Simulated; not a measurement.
# CoHg3: a trial structure relaxed

Aim: relax CoHg3 from this start, A15 type (Pm-3n, No. 223), and see where it ends.

Computed with an electronic-structure code (DFT PBE, scalar-relativistic, plane waves, PAW, unless a step's input says otherwise).

## 1. The system as given

It takes space group Pm-3n (No. 223, cubic). Conventional cell: a = 5.611 Å, b = 5.611 Å, c = 5.611 Å, α = 90.00°, β = 90.00°, γ = 90.00°. Around Co (site symmetry m-3) lie 12 Hg at 3.14 Å. Hg (site symmetry -4m2) has 2 Hg at 2.81 Å and 4 Co at 3.14 Å as nearest neighbours.

As a file:

```
CELL_PARAMETERS angstrom
5.61141 0.00000 0.00000
0.00000 5.61141 0.00000
0.00000 0.00000 5.61141
ATOMIC_POSITIONS crystal
Co 0.00000 0.00000 0.00000
Co 0.50000 0.50000 0.50000
Hg 0.00000 0.50000 0.25000
Hg 0.00000 0.50000 0.75000
Hg 0.25000 0.00000 0.50000
Hg 0.75000 0.00000 0.50000
Hg 0.50000 0.75000 0.00000
Hg 0.50000 0.25000 0.00000
```

## 2. Probe: one point at the start

The input, input.yaml:

```yaml
crystal:
  lattice:
    - [5.6114099906, 0.0, 0.0]
    - [0.0, 5.6114099906, 0.0]
    - [0.0, 0.0, 5.6114099906]
  atoms:
    - { symbol: Co, position: [0.0, 0.0, 0.0], spin: 3.0 }
    - { symbol: Co, position: [0.5, 0.5, 0.5], spin: 3.0 }
    - { symbol: Hg, position: [0.0, 0.5, 0.25] }
    - { symbol: Hg, position: [0.0, 0.5, 0.75] }
    - { symbol: Hg, position: [0.25, 0.0, 0.5] }
    - { symbol: Hg, position: [0.75, 0.0, 0.5] }
    - { symbol: Hg, position: [0.5, 0.75, 0.0] }
    - { symbol: Hg, position: [0.5, 0.25, 0.0] }
basis:
  ecutwfc: 420
kpoints:
  mp_grid: { grid: [4, 4, 4] }
hamiltonian:
  xc: pbe
scf:
  occupations: { method: gaussian, width: 0.1 }
  lower_state_search: "off"
output:
  forces: true
  stress: true
  eigenvalues: true
  populations: true
magnetization:
  spin_polarized: true
```

Launch:

```console
> dft run input.yaml --threads 1 --pin off --max-ram 2560MiB --backend cpu --events-out ev --progress --plain --runs-dir out
```

The log of the run:

```text
[... 49 lines left out ...]
SCF 1 converged in 17 iterations: F = -93128.302585 eV  dr2 = 5.96e-9
SCF converged after 17 iterations
Magnetization: 3.8982 μB (78.9491 up, 75.0509 down)
Absolute magnetization: 4.1707 μB (∫|ρ↑−ρ↓|, with the PAW one-centre terms)
Spin contamination: 0.2413 ħ² per cell (⟨S²⟩ above its minimum at these occupations)
Per-site moments (μB) at R_I (Å): [(1.9525863602411786, 1.2939603381996903), (1.952586360241179, 1.29396033819969), (0.006469919497979445, 1.15735331056125), (0.0064699194979794365, 1.15735331056125), (0.006469919497979508, 1.15735331056125), (0.006469919497979249, 1.15735331056125), (0.00646991949797933, 1.15735331056125), (0.006469919497979533, 1.15735331056125)]
Free energy (F): -93128.302585 eV
Harris-Foulkes:  -93128.302585 eV  (|F-HF|=4.35e-9)
Internal energy: -93128.222307 eV  (E = F + TS)
E sigma→0 (E₀):  -93128.262446 eV
Entropy (-TS):   -0.080278 eV (-10.035 meV/atom)
Fermi energy:    13.953346 eV
--- Per-component energies (eV) ---
  E_band       = -3057.324207
  E_kinetic    = 4512.123523
  E_local      = -22069.693369  (includes V_loc(G=0)·N_el)
  E_nonlocal   = 1367.169787
  E_hartree    = 9377.070326
  E_xc         = -1631.488309
  E_vxc        = -1971.885889  (∫ρ·V_xc dr)
  E_paw        = -62710.196631  (= ΣΔE_a)
  E_vpaw       = -3649.191824  (= ΣTr[D̂ρ^β])
  E_aug_tail   = 0.005811  (compensation charges beyond the density's cutoff)
  E_ewald      = -21973.213443
  E_smearing   = -0.080278  (= −TS)
  E_closure    = 0.000000  (closes the sum)
  Σ components = -93128.302585   (vs F -93128.302585, Δ=0.00e0)
--- Forces (eV/Å), atoms counted from 1 ---
  atom   1  Co     0.00000000     0.00000000     0.00000000
  atom   2  Co     0.00000000    -0.00000000     0.00000000
  atom   3  Hg     0.00000000     0.00000000     0.00000000
  atom   4  Hg     0.00000000     0.00000000     0.00000000
  atom   5  Hg     0.00000000    -0.00000000     0.00000000
  atom   6  Hg     0.00000000     0.00000000     0.00000000
  atom   7  Hg    -0.00000000    -0.00000000     0.00000000
  atom   8  Hg     0.00000000    -0.00000000     0.00000000
  max |Σ_I F_I| component: 3.70e-17 eV/Å
--- Stress (GPa, compression-positive) ---
       -2.994031      -0.000000       0.000000
       -0.000000      -2.994031       0.000000
        0.000000       0.000000      -2.994031
  P = ⅓ Tr σ = -2.9940 GPa (-29.940 kbar)
--- Band table (eV; the first three rows and the last of 20) ---
  k-point 0 ↑: bands = ["-100.8697", "-100.8694", "-100.8694", "-100.8655", "-100.8655", "-100.8655", "-81.6474", "-81.6473", "-49.4082", "-49.4082", "-49.4043", "-49.2981", "-49.2981", "-49.2981", "-49.2957", "-49.2957", "-49.2957", "-49.2886", "-49.2886", "-49.2886", "-49.2855", "-49.2855", "-49.2855", "-49.2830", "-49.2830", "-49.2830", "-44.9601", "-44.9601", "-44.9601", "-44.9601", "-44.9601", "-44.9601", "4.9476", "5.5157", "5.5157", "6.1177", "6.1855", "6.1855", "6.1855", "6.6557", "6.6557", "6.6557", "6.7551", "6.8014", "7.0866", "7.0866", "7.1029", "7.1029", "7.1029", "7.5796", "7.5796", "7.5796", "7.8208", "7.8208", "7.9659", "7.9659", "7.9659", "7.9720", "7.9720", "7.9720", "7.9903", "7.9903", "7.9903", "10.1151", "10.1151", "11.8873", "11.8873", "11.8873", "11.9553", "11.9553", "11.9553", "12.0094", "12.0094", "12.0883", "12.0883", "12.0883", "12.9057", "12.9057", "13.3070", "16.0149", "16.0149", "16.5038", "16.5038", "16.5038", "17.3982", "17.9982", "17.9982", "17.9982", "18.6537", "18.6537", "18.6537", "20.6890", "21.8005", "21.8005", "21.8005", "24.1076"]
  k-point 1 ↑: bands = ["-100.8696", "-100.8694", "-100.8689", "-100.8661", "-100.8655", "-100.8655", "-81.6474", "-81.6474", "-49.4078", "-49.4062", "-49.3905", "-49.3119", "-49.2975", "-49.2975", "-49.2967", "-49.2956", "-49.2956", "-49.2901", "-49.2889", "-49.2889", "-49.2853", "-49.2853", "-49.2852", "-49.2835", "-49.2835", "-49.2833", "-44.9601", "-44.9601", "-44.9601", "-44.9601", "-44.9601", "-44.9601", "5.1772", "5.4956", "5.8173", "6.1496", "6.2708", "6.2708", "6.2909", "6.4806", "6.7439", "6.7439", "6.8624", "6.9327", "7.0020", "7.0020", "7.0892", "7.0942", "7.1923", "7.5175", "7.5470", "7.5470", "7.6650", "7.6700", "7.6700", "7.7270", "7.7533", "7.9621", "7.9621", "8.0089", "8.0248", "8.2183", "8.2183", "8.9582", "10.3099", "11.7195", "11.7365", "11.7365", "11.7723", "11.8991", "11.8991", "11.9058", "11.9524", "12.0961", "12.6621", "12.6621", "12.9370", "13.0433", "13.8685", "14.8266", "15.4589", "15.4589", "15.6727", "17.1381", "17.5001", "17.5001", "18.6774", "18.9799", "20.1971", "20.4398", "20.4398", "20.6198", "21.0842", "21.1473", "21.1473", "22.9427"]
  k-point 2 ↑: bands = ["-100.8695", "-100.8695", "-100.8675", "-100.8675", "-100.8655", "-100.8655", "-81.6474", "-81.6474", "-49.4070", "-49.4070", "-49.3513", "-49.3513", "-49.2970", "-49.2970", "-49.2956", "-49.2956", "-49.2934", "-49.2934", "-49.2888", "-49.2888", "-49.2860", "-49.2860", "-49.2843", "-49.2843", "-49.2836", "-49.2836", "-44.9601", "-44.9601", "-44.9601", "-44.9601", "-44.9601", "-44.9601", "5.4173", "5.4173", "6.2215", "6.2215", "6.3673", "6.3673", "6.7494", "6.7494", "6.8919", "6.8919", "6.9057", "6.9057", "6.9356", "6.9356", "6.9994", "6.9994", "7.2816", "7.2816", "7.3068", "7.3068", "7.5148", "7.5148", "7.5882", "7.5882", "7.6794", "7.6794", "7.9615", "7.9615", "8.0453", "8.0453", "8.3280", "8.3280", "10.9231", "10.9231", "11.6698", "11.6698", "11.8923", "11.8923", "11.9367", "11.9367", "12.1121", "12.1121", "13.0656", "13.0656", "13.4996", "13.4996", "13.7255", "13.7255", "13.9191", "13.9191", "17.7962", "17.7962", "17.9332", "17.9332", "19.1220", "19.1220", "19.8070", "19.8070", "19.8816", "19.8816", "22.5262", "22.5262", "23.0129", "23.0129"]
  k-point 9 ↓: bands = ["-100.8654", "-100.8654", "-100.8654", "-100.8654", "-100.8654", "-100.8654", "-79.5251", "-79.5251", "-49.3507", "-49.3507", "-49.3507", "-49.3507", "-49.3507", "-49.3507", "-49.2903", "-49.2903", "-49.2851", "-49.2851", "-49.2851", "-49.2851", "-49.2851", "-49.2851", "-49.2826", "-49.2826", "-49.2826", "-49.2826", "-42.8805", "-42.8805", "-42.8805", "-42.8805", "-42.8805", "-42.8805", "6.7881", "6.7881", "6.7881", "6.7881", "6.7881", "6.7881", "6.8673", "6.8673", "6.8673", "6.8673", "6.8673", "6.8673", "7.0322", "7.0322", "7.0834", "7.0834", "7.0834", "7.0834", "7.1264", "7.1264", "7.1264", "7.1264", "7.1264", "7.1264", "7.6462", "7.6462", "7.6462", "7.6462", "7.6462", "7.6462", "9.6422", "9.6422", "9.6422", "9.6422", "9.6422", "9.6422", "11.7767", "11.7767", "13.6924", "13.6924", "13.6924", "13.6924", "14.0593", "14.0593", "14.0593", "14.0593", "14.0593", "14.0593", "19.8968", "19.8968", "19.8968", "19.8968", "19.8968", "19.8968", "21.7337", "21.7337", "21.8653", "21.8653", "21.8653", "21.8653", "22.2874", "22.2874", "22.2874", "22.2874"]
--- Löwdin populations: 8 sites ---
  site symbol       q [e]    m [muB]
     0     Co     17.0458     1.9376
     1     Co     17.0458     1.9376
     2     Hg     19.5510     0.0216
     3     Hg     19.5510     0.0216
     4     Hg     19.5510     0.0216
     5     Hg     19.5510     0.0216
     6     Hg     19.5510     0.0216
     7     Hg     19.5510     0.0216
  spilling = 0.016900 (of n_electrons = 154.000000)
```

It took 31 s on 1 thread of Intel Xeon Platinum 8488C (Sapphire Rapids), shared host; peak memory 0.66 GiB.

Site by site:

| atom | moment in the atom's sphere (μB) | Löwdin electrons |
| --- | --- | --- |
| Co1 | 1.95 | 17.05 |
| Co2 | 1.95 | 17.05 |
| Hg3 | 0.01 | 19.55 |
| Hg4 | 0.01 | 19.55 |
| Hg5 | 0.01 | 19.55 |
| Hg6 | 0.01 | 19.55 |
| Hg7 | 0.01 | 19.55 |
| Hg8 | 0.01 | 19.55 |

The Löwdin counts miss 2.60 of the 154 electrons, which the atomic orbitals do not span, so they are no charges.

The probe gives pressure -3.0 GPa, largest force 0.00 eV/Å, gap on this mesh none (metal). The gap decides the next run's mesh: 8×8×8 points.

(Continued in part 2 of 3.)
